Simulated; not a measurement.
# AlTlIn3B5As5N5: random occupations of a lattice, part 2 of 4

The task, for AlTlIn3B5As5N5: see how the arrangement of the elements on one lattice changes energy, volume and gap.

DFT PBE, scalar-relativistic, plane waves, PAW. The steps go on from the part before.

## (3) The log goes on: elements placed on the zinc blende lattice with unlike neighbours

The log, continued:

```text
relax step  29: F+E_penalty+E_count = -55755.98194968 eV  Δ(F+E_penalty+E_count) = +5.931e-3 eV  max|allowed force component| = 1.191e-1 eV/Å  Δτ_max = 0.1481 Å  P = -0.067 GPa  Ω = 308.323 Å³  energy of the carried Pulay correction = -6.019e-2 eV  (7 SCF iters, dr2 threshold 6.67e-7 eV, rejected (line search))
relax step  30: F+E_penalty+E_count = -55755.99149008 eV  Δ(F+E_penalty+E_count) = -3.609e-3 eV  max|allowed force component| = 6.937e-2 eV/Å  Δτ_max = 0.0465 Å  P = +0.088 GPa  Ω = 306.934 Å³  energy of the carried Pulay correction = -5.815e-2 eV  (8 SCF iters, accepted)
relax step  31: F+E_penalty+E_count = -55755.97991539 eV  Δ(F+E_penalty+E_count) = +1.157e-2 eV  max|allowed force component| = 1.173e-1 eV/Å  Δτ_max = 0.0488 Å  P = -0.332 GPa  Ω = 308.923 Å³  energy of the carried Pulay correction = -6.107e-2 eV  (7 SCF iters, dr2 threshold 3.01e-7 eV, rejected (line search))
relax step  32: F+E_penalty+E_count = -55755.99334492 eV  Δ(F+E_penalty+E_count) = -1.855e-3 eV  max|allowed force component| = 2.614e-2 eV/Å  Δτ_max = 0.0234 Å  P = +0.020 GPa  Ω = 307.314 Å³  energy of the carried Pulay correction = -5.871e-2 eV  (8 SCF iters, accepted)
relax step  33: F+E_penalty+E_count = -55756.21723128 eV  Δ(F+E_penalty+E_count) = -2.239e-1 eV  max|allowed force component| = 3.553e-2 eV/Å  Δτ_max = 0.0000 Å  P = +0.804 GPa  Ω = 307.314 Å³  stress off target by 1.59e0 GPa  SCF on the basis re-selected at this cell (its energy is not comparable with the rows above)  (6 SCF iters)
relax step  34: F+E_penalty+E_count = -55756.23206521 eV  Δ(F+E_penalty+E_count) = -1.483e-2 eV  max|allowed force component| = 8.943e-2 eV/Å  Δτ_max = 0.0375 Å  P = +0.592 GPa  Ω = 308.539 Å³  energy of the carried Pulay correction = -1.668e-3 eV  (6 SCF iters, dr2 threshold 2.00e-6 eV, accepted)
relax step  35: F+E_penalty+E_count = -55756.24249054 eV  Δ(F+E_penalty+E_count) = -1.043e-2 eV  max|allowed force component| = 1.066e-1 eV/Å  Δτ_max = 0.0548 Å  P = -0.108 GPa  Ω = 312.079 Å³  energy of the carried Pulay correction = -6.693e-3 eV  (6 SCF iters, dr2 threshold 2.00e-6 eV, accepted)
relax step  36: F+E_penalty+E_count = -55756.24501433 eV  Δ(F+E_penalty+E_count) = -2.524e-3 eV  max|allowed force component| = 9.016e-2 eV/Å  Δτ_max = 0.0237 Å  P = -0.087 GPa  Ω = 312.427 Å³  energy of the carried Pulay correction = -7.221e-3 eV  (6 SCF iters, dr2 threshold 7.10e-7 eV, accepted)
relax step  37: F+E_penalty+E_count = -55756.24625251 eV  Δ(F+E_penalty+E_count) = -1.238e-3 eV  max|allowed force component| = 5.522e-2 eV/Å  Δτ_max = 0.0146 Å  P = -0.024 GPa  Ω = 312.461 Å³  energy of the carried Pulay correction = -7.270e-3 eV  (6 SCF iters, dr2 threshold 5.08e-7 eV, accepted)
relax step  38: F+E_penalty+E_count = -55756.24186702 eV  Δ(F+E_penalty+E_count) = +4.385e-3 eV  max|allowed force component| = 1.064e-1 eV/Å  Δτ_max = 0.0367 Å  P = +0.104 GPa  Ω = 312.228 Å³  energy of the carried Pulay correction = -6.879e-3 eV  (6 SCF iters, dr2 threshold 1.91e-7 eV, rejected (line search))
relax step  39: F+E_penalty+E_count = -55756.24696397 eV  Δ(F+E_penalty+E_count) = -7.115e-4 eV  max|allowed force component| = 2.000e-2 eV/Å  Δτ_max = 0.0159 Å  P = +0.022 GPa  Ω = 312.578 Å³  energy of the carried Pulay correction = -7.432e-3 eV  (7 SCF iters, accepted)
Basis set: ecut = 420 eV, 6085 PW (Γ), exchange–correlation on 90×80×144 points (8 copies of the dense FFT grid, shifted against one another)
iter 1 solved again at ethr=6.99e-8 eV; its pass at ethr=3.10e-3 eV (dr2=1.19e-4 eV) is discarded
SCF iter   1: F=—  HF=-55756.256469 eV  |F-HF|=—  |Δ(HF+E_count)|=         —  Δρ=1.19e-4  dr2=5.45e-6  ethr=6.99e-8  ⟨swp⟩=3.1  Hψ=6149  notcnv=0
preconditioner: auto → Resta (q_TF=auto, 2.465 Å⁻¹)  ε∞=4.4  [insulator: Δε(μ)=0.271 eV  Ē_g=12.408 eV  σ=0.100 eV  W_gap=0.94  n_scr=82 (ndim 8)  ℏωp=23.0 eV  f_vac=0.004  D(μ)=0.45/eV (n_scr^D=0)  ε∞_Penn≈4.4]
SCF iter   2: F=—  HF=-55756.256521 eV  |F-HF|=—  |Δ(HF+E_count)|=   5.17e-5  Δρ=6.13e-5  dr2=1.23e-6  ethr=3.21e-9  ⟨swp⟩=2.0  Hψ=1485  notcnv=0
SCF iter   3: F=—  HF=-55756.256532 eV  |F-HF|=—  |Δ(HF+E_count)|=   1.07e-5  Δρ=7.42e-6  dr2=2.26e-8  ethr=7.22e-10  ⟨swp⟩=2.0  Hψ=1485  notcnv=0
iter 4 did not close the SCF: its close was put off for the readings that it lacked (scf_convergence_deferred on its scf_iter line)
SCF iter   4: F=-55756.256532 eV  HF=-55756.256532 eV  |F-HF|=1.63e-9  |Δ(HF+E_count)|=   1.40e-7  Δρ=1.02e-6  dr2=1.51e-9  ethr=1.33e-11  ⟨swp⟩=2.0  Hψ=1710  notcnv=0
iter 5 did not close the SCF: its close was put off for the readings that it lacked (scf_convergence_deferred on its scf_iter line)
SCF iter   5: F=-55756.256532 eV  HF=-55756.256532 eV  |F-HF|=2.18e-10  |Δ(HF+E_count)|=  1.46e-11  Δρ=3.69e-7  dr2=2.26e-10  ethr=1.00e-12  ⟨swp⟩=2.0  Hψ=1711  notcnv=0
SCF iter   6: F=-55756.256532 eV  HF=-55756.256532 eV  |F-HF|=0.00e0  |Δ(HF+E_count)|=  2.47e-10  Δρ=6.25e-8  dr2=1.70e-11  ethr=1.00e-12  ⟨swp⟩=3.3  Hψ=2490  notcnv=0
SCF 40 converged in 6 iterations: F = -55756.256532 eV  dr2 = 1.70e-11
relax step  40: F+E_penalty+E_count = -55756.25653181 eV  Δ(F+E_penalty+E_count) = -9.568e-3 eV  max|allowed force component| = 2.004e-2 eV/Å  Δτ_max = 0.0000 Å  P = +0.031 GPa  Ω = 312.578 Å³  stress off target by 9.40e-2 GPa  SCF on the basis re-selected at this cell (its energy is not comparable with the rows above)  (6 SCF iters)
basis re-selected at this cell: Δ(F+E_penalty+E_count) = -9.568e-3 eV, ΔP = +0.009 GPa vs the last step (what re-selecting the basis moved, of the pressure what is left beyond the Pulay correction that the steps carried, after the strain that the cell walked since its last selection, with what the two solves' SCF thresholds leave and, on support functions, any second-order correction that the steps lacked; it is no measure of the basis error at this ecutwfc). The dense FFT grid was sized anew with the basis: this SCF ran on 45×40×72 points, the steps before it on 40×40×72, so part of this shift can come from that change (see relax.cell in the input reference). This SCF's stress stands 9.40e-2 GPa from its target on what of the cell is left free (relax.cell.stress_tol is 3.00e-1 GPa) and its largest allowed force component is 2.00e-2 eV/Å (relax.f_tol is 4.00e-2 eV/Å): within both
SCF converged after 6 iterations
Free energy (F): -55756.256532 eV
Harris-Foulkes:  -55756.256532 eV  (|F-HF|=0.00e0)
Internal energy: -55756.254305 eV  (E = F + TS)
E sigma→0 (E₀):  -55756.255418 eV
Entropy (-TS):   -0.002227 eV (-0.111 meV/atom)
Fermi energy:    9.589534 eV
--- Per-component energies (eV) ---
  E_band       = -1254.550498
  E_kinetic    = 2491.067380
  E_local      = -15476.215519  (includes V_loc(G=0)·N_el)
  E_nonlocal   = -1635.242774
  E_hartree    = 7465.951120
  E_xc         = -1769.677761
  E_vxc        = -1432.565024  (∫ρ·V_xc dr)
  E_paw        = -33300.738169  (= ΣΔE_a)
  E_vpaw       = -133.497429  (= ΣTr[D̂ρ^β])
  E_aug_tail   = 0.000629  (compensation charges beyond the density's cutoff)
  E_ewald      = -13531.399211
  E_smearing   = -0.002227  (= −TS)
  E_closure    = 0.000000  (closes the sum)
  Σ components = -55756.256532   (vs F -55756.256532, Δ=0.00e0)
--- Forces (eV/Å), atoms counted from 1 ---
  atom   1  B     -0.00223261     0.00812290    -0.00080645
  atom   2  B      0.00216539    -0.00459007     0.01286260
  atom   3  B      0.00549439    -0.00215526    -0.00317574
  atom   4  B     -0.00904617     0.00147325    -0.00254783
  atom   5  B     -0.00091332     0.00194059     0.01976475
  atom   6  N      0.00310017    -0.00357330     0.00031742
  atom   7  N     -0.00074854     0.00713020    -0.00208993
  atom   8  N      0.00920906     0.00254733    -0.00369685
  atom   9  N      0.00726122    -0.00303829     0.00379972
  atom  10  N      0.00373018    -0.00367833    -0.00502532
  atom  11  Al    -0.00694621     0.00195513    -0.00325911
  atom  12  As     0.00073739    -0.00123269    -0.02004497
  atom  13  As     0.00677261     0.00363278     0.00061304
  atom  14  As     0.00174044     0.00180117     0.00967018
  atom  15  As    -0.00099710     0.00617587    -0.00457624
  atom  16  As     0.00710491    -0.00930619    -0.00783309
  atom  17  In    -0.01430570    -0.00245378     0.00316023
  atom  18  In    -0.01166045    -0.00014267     0.00508252
  atom  19  In    -0.00002826     0.00128537    -0.00450755
  atom  20  Tl    -0.00043295    -0.00589112     0.00228875
  max |Σ_I F_I| component: 4.47e-6 eV/Å
--- Stress (GPa, compression-positive) ---
        0.075706       0.028287       0.029175
        0.028283       0.032188      -0.011939
        0.029173      -0.011933      -0.014161
  P = ⅓ Tr σ = 0.0312 GPa (0.312 kbar)
--- Band table (eV; the first three rows and the last of 9) ---
  k-point 0: bands = ["-26.4584", "-26.4380", "-26.4318", "-26.4229", "-26.4054", "-26.3733", "-26.3506", "-26.3350", "-26.3275", "-26.3148", "-25.9448", "-25.9277", "-25.8723", "-25.8720", "-25.8460", "-25.8350", "-25.8324", "-25.8202", "-25.7860", "-25.7751", "-25.7488", "-25.7473", "-25.7415", "-25.7141", "-25.7060", "-8.7071", "-7.5035", "-7.0634", "-6.1812", "-5.7961", "-5.5711", "-5.4193", "-5.4106", "-5.3902", "-5.3471", "-5.3002", "-5.2541", "-5.2375", "-5.2099", "-5.1733", "-5.0967", "-5.0616", "-5.0144", "-4.9506", "-4.6423", "-3.5630", "-2.4226", "-2.0643", "-1.5495", "-1.4951", "-1.4792", "-1.4523", "-1.1159", "-0.9034", "-0.6954", "0.4209", "0.8993", "1.1303", "1.7367", "1.9886", "2.3848", "3.0014", "3.3039", "3.7087", "4.0746", "4.2589", "4.4482", "4.6592", "4.8936", "5.1838", "5.3836", "5.5631", "5.8731", "5.9539", "6.4138", "6.5064", "6.8382", "6.9378", "7.3822", "7.5810", "7.8394", "7.9376", "8.2746", "8.5264", "8.7833", "9.9112", "10.1140", "10.5496", "10.9162", "11.4137", "11.6711", "12.2859", "12.4263", "12.5740", "12.9176", "13.3418", "13.4901", "13.6777", "13.9580", "14.3386", "14.4478", "14.7527", "14.9417", "15.0784", "15.3906"]
  k-point 1: bands = ["-26.4585", "-26.4382", "-26.4315", "-26.4229", "-26.4056", "-26.3733", "-26.3505", "-26.3345", "-26.3279", "-26.3148", "-25.9448", "-25.9277", "-25.8723", "-25.8720", "-25.8460", "-25.8350", "-25.8324", "-25.8202", "-25.7859", "-25.7751", "-25.7488", "-25.7472", "-25.7415", "-25.7141", "-25.7060", "-8.6404", "-7.5018", "-7.0250", "-6.2867", "-5.7985", "-5.5683", "-5.4188", "-5.4086", "-5.3759", "-5.3401", "-5.2971", "-5.2597", "-5.2498", "-5.2239", "-5.1658", "-5.0979", "-5.0592", "-5.0100", "-4.8960", "-4.6990", "-3.4253", "-2.4672", "-2.1098", "-1.7473", "-1.5172", "-1.4821", "-1.4703", "-1.4297", "-0.9911", "-0.4699", "0.5277", "0.7464", "1.3859", "1.7934", "2.1879", "2.4314", "2.9633", "3.2532", "3.5065", "3.6652", "3.9375", "4.2631", "4.7110", "4.8657", "5.0164", "5.4733", "5.7028", "5.9058", "6.2625", "6.3705", "6.7297", "7.0324", "7.1591", "7.5703", "7.7739", "7.9811", "8.3878", "8.4597", "8.7992", "8.9697", "10.0508", "10.1560", "10.4448", "11.1580", "11.3835", "11.8637", "12.1298", "12.3816", "12.5786", "12.9175", "13.1995", "13.4099", "13.5848", "13.8253", "14.1441", "14.2045", "14.4638", "14.8085", "15.0299", "15.1388"]
  k-point 2: bands = ["-26.4585", "-26.4382", "-26.4315", "-26.4229", "-26.4056", "-26.3733", "-26.3505", "-26.3345", "-26.3279", "-26.3148", "-25.9448", "-25.9277", "-25.8723", "-25.8720", "-25.8460", "-25.8350", "-25.8324", "-25.8202", "-25.7859", "-25.7751", "-25.7488", "-25.7472", "-25.7415", "-25.7141", "-25.7060", "-8.6406", "-7.5003", "-7.0265", "-6.2866", "-5.7984", "-5.5682", "-5.4181", "-5.4073", "-5.3767", "-5.3432", "-5.2952", "-5.2660", "-5.2461", "-5.2205", "-5.1658", "-5.0987", "-5.0592", "-5.0104", "-4.8979", "-4.6989", "-3.4218", "-2.4436", "-2.1314", "-1.7583", "-1.5133", "-1.4901", "-1.4700", "-1.4246", "-0.9891", "-0.4553", "0.4716", "0.7712", "1.4049", "1.8277", "2.2515", "2.3765", "2.8898", "3.1348", "3.4033", "3.8327", "4.0548", "4.4103", "4.6172", "4.9311", "5.1577", "5.3178", "5.6196", "5.8170", "6.0588", "6.4330", "6.8277", "7.0852", "7.3389", "7.4309", "7.6899", "8.0929", "8.1057", "8.6425", "8.7690", "9.0554", "10.0261", "10.3214", "10.5817", "11.0622", "11.2384", "11.6782", "12.1219", "12.2367", "12.6265", "12.9769", "13.2918", "13.5110", "13.6467", "13.9217", "14.0650", "14.2941", "14.4722", "14.7675", "14.9648", "15.1149"]
  k-point 8: bands = ["-26.4585", "-26.4381", "-26.4313", "-26.4229", "-26.4056", "-26.3733", "-26.3505", "-26.3345", "-26.3279", "-26.3148", "-25.9448", "-25.9277", "-25.8726", "-25.8721", "-25.8460", "-25.8350", "-25.8324", "-25.8202", "-25.7859", "-25.7751", "-25.7488", "-25.7472", "-25.7415", "-25.7140", "-25.7060", "-8.6285", "-7.4928", "-6.9684", "-6.3145", "-5.8626", "-5.5606", "-5.4219", "-5.3953", "-5.3645", "-5.3166", "-5.3048", "-5.2731", "-5.2436", "-5.2111", "-5.1110", "-5.0730", "-5.0572", "-5.0147", "-4.8949", "-4.7863", "-3.5177", "-2.4258", "-1.9036", "-1.8035", "-1.5469", "-1.5019", "-1.4556", "-1.4502", "-1.2577", "-0.8718", "0.6714", "0.9686", "1.5604", "1.9979", "2.4299", "2.5450", "2.8661", "3.2434", "3.3654", "3.5246", "3.7278", "4.2321", "4.4955", "4.7823", "4.9774", "5.5086", "5.8571", "6.0334", "6.2442", "6.4335", "6.8256", "7.0893", "7.3425", "7.5134", "7.9275", "8.2044", "8.4657", "8.6394", "8.8129", "9.3157", "9.9370", "10.3472", "10.7347", "10.9060", "11.2626", "11.7674", "12.0397", "12.3084", "12.5237", "12.5893", "12.9668", "13.1228", "13.5713", "13.7263", "13.8205", "14.2005", "14.6435", "14.7254", "14.9384", "15.1369"]
--- Relaxed structure (38 steps of the walk, 32 accepted, 2 SCFs on fresh bases) ---
  F+E_penalty+E_count = -55756.25653181 eV   max|allowed force component| = 2.004e-2 eV/Å   (the final SCF, on the basis selected at the relaxed cell)
  cell:  # Å, volume = 312.5782 Å³
    - [2.8691146747215814, 2.6029888273109103, 4.563448388182958]
    - [-2.4388139979185315, -2.4498054020429807, 4.271706337147468]
    - [8.442543316125391, -5.387573511001371, 2.4549224763009296]
  atoms:
    - { symbol: B, position: [-0.05481228297907792, 0.5597426343320799, 0.7929892139894583] }
    - { symbol: B, position: [0.6607038207432023, -0.06355630117911593, 0.7589649840854141] }
    - { symbol: B, position: [0.46322074846354266, 0.9789219094430455, 0.18862212121339553] }
    - { symbol: B, position: [0.5570400098037748, 0.49346310601961096, -0.011970755450010966] }
    - { symbol: B, position: [0.8284307844275252, 0.6277520090367428, 0.0775551409256206] }
    - { symbol: N, position: [0.49487690530070444, 0.8630870726480501, 0.7047429870227954] }
    - { symbol: N, position: [0.909472379985812, 0.8298317758880382, 0.7576911094069989] }
    - { symbol: N, position: [0.7144211446936901, 0.8708790373862118, 0.12280340927828057] }
    - { symbol: N, position: [0.05286130476669337, 0.3610477599580394, 0.6935148479214459] }
    - { symbol: N, position: [0.8282973858006304, 0.4984281861395682, -0.050195864011650715] }
    - { symbol: Al, position: [0.18136546787685248, 1.0064904719917178, 0.6882534511451183] }
    - { symbol: As, position: [0.4427750339304062, 0.25982825776637636, 0.8814908435463547] }
    - { symbol: As, position: [0.3428269674843329, 0.8475080581089489, 1.037991462117666] }
    - { symbol: As, position: [0.922571307201937, 0.4014087236007456, 0.22773783210885312] }
    - { symbol: As, position: [0.28470597279731213, 0.9346133746232239, 0.41776998216322186] }
    - { symbol: As, position: [0.3643458107191585, 0.36620633223790194, 0.1991998634980508] }
    - { symbol: In, position: [0.9612347558224358, 0.11603964939075984, 0.011270520719333816] }
    - { symbol: In, position: [0.3244265265104334, 0.4392964984693744, 0.477087372130825] }
    - { symbol: In, position: [0.6716727898952495, 0.4639715969516355, 0.6192222427929315] }
    - { symbol: Tl, position: [0.8086467004553853, -0.09411733761295604, 0.3882080464958987] }
```

Run time: 7.3 min. Hardware: 4 threads of Arm Neoverse V2, shared host; peak memory 1.1 GiB.

The steps of the relaxation, one in 2:

```
step  energy from step 1 (eV/cell)  largest force component (eV/Å)  pressure (GPa)  volume (Å³)
   1                        0.0000                         11.4313           42.05       269.96
   3                      -22.9271                          3.2881            2.53       292.95
   5                      -28.5620                          1.5994            2.72       284.47
   7                      -29.7127                          0.8155            0.98       288.57
   9                      -29.9869                          0.3134            0.34       292.80
  11                      -30.1950                          0.3852           -0.07       295.94
  13                      -30.5323                          0.4199            0.38       299.33
 15x                      -30.6356                          0.7396           -0.34       303.30
  17                      -30.9139                          0.3653           -0.04       302.53
  19                      -31.0858                          0.4009           -0.22       303.41
  21                      -31.1341                          0.1246            0.00       303.36
  23                      -31.1397                          0.0623           -0.03       303.59
  25                      -31.1459                          0.0758           -0.06       304.72
  27                      -31.1525                          0.0681           -0.03       305.47
 29x                      -31.1509                          0.1191           -0.07       308.32
 31x                      -31.1489                          0.1173           -0.33       308.92
  33                      -31.3862                          0.0355            0.80       307.31
  35                      -31.4114                          0.1066           -0.11       312.08
  37                      -31.4152                          0.0552           -0.02       312.46
  39                      -31.4159                          0.0200            0.02       312.58
  40                      -31.4255                          0.0200            0.03       312.58
```

Step 1 is the start. Steps 33, 40 repeat the geometry before on a plane-wave basis chosen anew for that cell, so the energy can jump there without any move; the table keeps such jumps. 6 steps were tried and not accepted (15, 20, 26, 29, 31, 38; marked x where the table lists them).

| input's cell | before | after | change |
| --- | --- | --- | --- |
| a (Å) | 5.832 | 5.986 | +2.6 % |
| b (Å) | 5.832 | 5.495 | -5.8 % |
| c (Å) | 8.909 | 10.312 | +15.7 % |
| α (°) | 83.74 | 86.87 | +3.13° |
| β (°) | 70.89 | 69.71 | -1.18° |
| γ (°) | 70.53 | 79.28 | +8.75° |
| volume (Å³/atom) | 13.50 | 15.63 | +15.8 % |

Largest move: As14, 1.92 Å, apart from the change of the cell.

(Continued in part 3 of 4.)
